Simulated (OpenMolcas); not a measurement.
# Ir²⁺ among point charges: CASSCF and CASPT2 levels and susceptibility, part 2 of 2

How does a field of 4 point charges split the states of Ir²⁺, and what χT follows?

OpenMolcas 26.06; ANO-RCC-VDZP, DKH2, active space 7 electrons in 5 orbitals (5d), orbitals: per spin and parity. Surroundings: 4 point charges of -2 e arranged as a tetrahedron (Td), 2.13 Å from the ion.

## (6) CASPT2: IPEA 0.25, imaginary shift 0.1 (closed shells correlated: 4f 5s 5p)

a.inp

```
>>> COPY JOB001 $Project.JobIph
&CASPT2
Multistate=10 1 2 3 4 5 6 7 8 9 10
NoMult
Frozen=23
IPEA=0.25
Imaginary=0.1
MaxIter=60
WThr=0.0 0.3 0.05
PrWF=0.5
NoMix
>>> COPY JOB002 $Project.JobIph
&CASPT2
Multistate=40 1 2 3 4 5 6 7 8 9 10 11 12 13 14 15 16 17 18 19 20 21 22
23 24 25 26 27 28 29 30 31 32 33 34 35 36 37 38 39 40
NoMult
Frozen=23
IPEA=0.25
Imaginary=0.1
MaxIter=60
WThr=0.0 0.3 0.05
PrWF=0.5
NoMix
```

What it wrote:

```text
Orbital specifications:
      -----------------------

      Symmetry species                           1
                                                 a
      Frozen orbitals                           23
      Inactive orbitals                         11
      Active orbitals                            5
      Secondary orbitals                        20
      Deleted orbitals                           0
      Number of basis functions                 59
Type of calculation                        SS-CASPT2
      Fock operator                              state-specific
      IPEA shift                                 0.25
      Real shift                                 0.00
      Imaginary shift                            0.10
      The input orbitals will be transformed to quasi-canonical
Reference energy:      -17813.8271946950
      E2 (Non-variational):      -0.3299654177
      Shift correction:          -0.0002169074
      E2 (Variational):          -0.3301823251
      Total energy:          -17814.1573770201
      Residual norm:              0.0000003161
      Reference weight:           0.93084
      Contributions to the CASPT2 correlation energy
      Active & Virtual Only:         -0.1138364266
      One Inactive Excited:          -0.1238034438
      Two Inactive Excited:          -0.0923255472
Reference energy:      -17813.8123299542
      E2 (Non-variational):      -0.3325519046
      Shift correction:          -0.0002527105
      E2 (Variational):          -0.3328046151
      Total energy:          -17814.1451345693
      Residual norm:              0.0000002316
      Reference weight:           0.92834
      Contributions to the CASPT2 correlation energy
      Active & Virtual Only:         -0.1159448478
      One Inactive Excited:          -0.1240463407
      Two Inactive Excited:          -0.0925607161
::    CASPT2 Root  1     Total energy: -17814.15737702
::    CASPT2 Root  2     Total energy: -17814.14513457
::    CASPT2 Root  3     Total energy: -17814.14416085
::    CASPT2 Root  4     Total energy: -17814.14506326
::    CASPT2 Root  5     Total energy: -17814.13337727
::    CASPT2 Root  6     Total energy: -17814.13336055
::    CASPT2 Root  7     Total energy: -17814.13430157
::    CASPT2 Root  8     Total energy: -17814.09780113
::    CASPT2 Root  9     Total energy: -17814.09783715
::    CASPT2 Root 10     Total energy: -17814.09813113
Orbital specifications:
      -----------------------

      Symmetry species                           1
                                                 a
      Frozen orbitals                           23
      Inactive orbitals                         11
      Active orbitals                            5
      Secondary orbitals                        20
      Deleted orbitals                           0
      Number of basis functions                 59
Type of calculation                        SS-CASPT2
      Fock operator                              state-specific
      IPEA shift                                 0.25
      Real shift                                 0.00
      Imaginary shift                            0.10
      The input orbitals will be transformed to quasi-canonical
Reference energy:      -17813.7595107060
      E2 (Non-variational):      -0.3376070985
      Shift correction:          -0.0002866698
      E2 (Variational):          -0.3378937683
      Total energy:          -17814.0974044744
      Residual norm:              0.0000001648
      Reference weight:           0.92622
      Contributions to the CASPT2 correlation energy
      Active & Virtual Only:         -0.1193559473
      One Inactive Excited:          -0.1245910894
      Two Inactive Excited:          -0.0936600618
Reference energy:      -17813.7595107058
      E2 (Non-variational):      -0.3375076513
      Shift correction:          -0.0003060089
      E2 (Variational):          -0.3378136602
      Total energy:          -17814.0973243661
      Residual norm:              0.0000002717
      Reference weight:           0.92600
      Contributions to the CASPT2 correlation energy
      Active & Virtual Only:         -0.1192872923
      One Inactive Excited:          -0.1245493325
      Two Inactive Excited:          -0.0936710265
::    CASPT2 Root  1     Total energy: -17814.09740447
::    CASPT2 Root  2     Total energy: -17814.09732437
::    CASPT2 Root  3     Total energy: -17814.09731413
::    CASPT2 Root  4     Total energy: -17814.09630416
::    CASPT2 Root  5     Total energy: -17814.09660058
::    CASPT2 Root  6     Total energy: -17814.09435276
::    CASPT2 Root  7     Total energy: -17814.08898902
::    CASPT2 Root  8     Total energy: -17814.08907883
::    CASPT2 Root  9     Total energy: -17814.08889134
::    CASPT2 Root 10     Total energy: -17814.07779028
::    CASPT2 Root 11     Total energy: -17814.07779002
::    CASPT2 Root 12     Total energy: -17814.07752756
::    CASPT2 Root 13     Total energy: -17814.07655439
::    CASPT2 Root 14     Total energy: -17814.07653425
::    CASPT2 Root 15     Total energy: -17814.07655589
::    CASPT2 Root 16     Total energy: -17814.07444000
::    CASPT2 Root 17     Total energy: -17814.07365462
::    CASPT2 Root 18     Total energy: -17814.06997548
::    CASPT2 Root 19     Total energy: -17814.06997672
::    CASPT2 Root 20     Total energy: -17814.07024789
::    CASPT2 Root 21     Total energy: -17814.06360892
::    CASPT2 Root 22     Total energy: -17814.06346178
::    CASPT2 Root 23     Total energy: -17814.06349325
::    CASPT2 Root 24     Total energy: -17814.06294671
::    CASPT2 Root 25     Total energy: -17814.06295407
::    CASPT2 Root 26     Total energy: -17814.06214053
::    CASPT2 Root 27     Total energy: -17814.05122761
::    CASPT2 Root 28     Total energy: -17814.05116280
::    CASPT2 Root 29     Total energy: -17814.03262386
::    CASPT2 Root 30     Total energy: -17814.02814110
```

This run took 8 s in all on 1 thread, shared host.

SS-CASPT2: lowest energy less the reference's lowest, -0.3302 hartree; reference weights 0.918 to 0.931.

Spin-free states, with their symmetry labels:

| state | degeneracy | E (cm-1) | free-ion L (%) |
| --- | --- | --- | --- |
| 4A2 | 1 | 0 | F (100) |
| 4T2 | 3 | 2763 | F (100) |
| 4T1 | 3 | 5201 | F (98) |
| 4T1 | 3 | 13049 | P (98) |
| 2T1 | 3 | 13175 | G (73) |
| 2E | 2 | 13371 | G (83) |
| 2A1 | 1 | 13832 | G (100) |
| 2T2 | 3 | 15010 | G (93) |
| 2T1 | 3 | 17487 | H (56) |
| 2T2 | 3 | 17740 | H (81) |
| 2E | 2 | 18289 | H (55) |
| 2T1 | 3 | 19162 | P (49) |
| 2T1 | 3 | 20599 | H (81) |
| 2T2 | 3 | 20783 | D (75) |
| 2E | 2 | 23304 | D (51) |
| 2A2 | 1 | 27380 | F (100) |
| 2T2 | 3 | 28342 | F (98) |
| 2T1 | 3 | 29038 | F (98) |
| 2E | 2 | 43074 | D (100) |
| 2T2 | 3 | 43811 | D (98) |

With spin-orbit coupling:

```csv
E (cm-1),Degeneracy,Label,2S+1,g
0,4,Γ8,4,
1680,4,Γ8,4,
2270,2,Γ6,4,4.30 4.30 4.30
8500,4,Γ8,4,
8880,2,Γ6,4,2.47 2.47 2.47
8920,2,Γ7,4,3.83 3.83 3.83
10820,4,Γ8,4,
11130,2,Γ7,4,1.97 1.97 1.97
11490,4,Γ8,4,
15390,4,Γ8,4,
15940,4,Γ8,4,
16040,2,Γ6,2,3.71 3.71 3.71
16780,4,Γ8,2,
17070,2,Γ7,4,2.49 2.49 2.49
18340,4,Γ8,2,
19540,2,Γ6,4,2.12 2.12 2.12
21790,4,Γ8,2,
22550,2,Γ7,2,3.72 3.72 3.72
22620,2,Γ6,2,2.25 2.25 2.25
23260,4,Γ8,2,
23280,2,Γ7,2,2.19 2.19 2.19
23360,4,Γ8,2,
24220,2,Γ6,2,3.20 3.20 3.20
26450,4,Γ8,2,
```

Powder χT (cm³ K/mol): 3.93 at 2 K, 3.94 at 5 K, 3.94 at 10 K, 3.95 at 20 K, 3.98 at 50 K, 4.03 at 100 K, 4.08 at 150 K, 4.13 at 200 K, 4.18 at 250 K, 4.23 at 300 K.

## (7) The methods side by side

A. CASSCF
B. SS-CASPT2, IPEA 0.25, imaginary shift 0.1 (closed shells correlated: 4f 5s 5p)

| method | ground state | first state of that spin (cm-1) | first gap with spin-orbit (cm-1) | χT at 300 K |
| --- | --- | --- | --- | --- |
| A | 4A2 | 4T2 3262 | 1937.3 | 4.20 |
| B | 4A2 | 4T2 2763 | 1677.7 | 4.23 |

## (8) What came out

What follows sums up all 2 parts.

| quantity | value |
| --- | --- |
| method | SS-CASPT2, IPEA 0.25, imaginary shift 0.1 (closed shells correlated: 4f 5s 5p) |
| spin-free ground state | 4A2, 1-fold in its orbital part |
| first state of the same spin within the active space | 4T2 at 2760 cm⁻¹ |
| lowest level | 4-fold Γ8 |
| next level | 1677.7 cm⁻¹ |
| χT at 300 K | 4.23 cm³ K/mol |
| effective moment at 300 K | 5.82 μB |

Cost by method:

| method | time of its own steps | time with the reference |
| --- | --- | --- |
| A. CASSCF | 8.2 s | 8.2 s |
| B. SS-CASPT2, IPEA 0.25, imaginary shift 0.1, +4f 5s 5p | 8 s | 16 s |

Times are of one thread on a shared host.

What this shows: The spin-free ground state (4A2) comes to 100 % from free-ion F terms and keeps the highest spin of the shell. χT at 300 K is 4.23, against 1.88 cm³ K/mol for the spin alone, so orbital moment adds to it. CASPT2 does not keep the components of a term degenerate, and the means are used. The field of point charges can differ much from that of real complexes. Point charges carry no covalency, so the field is a model and not that of real ligands.
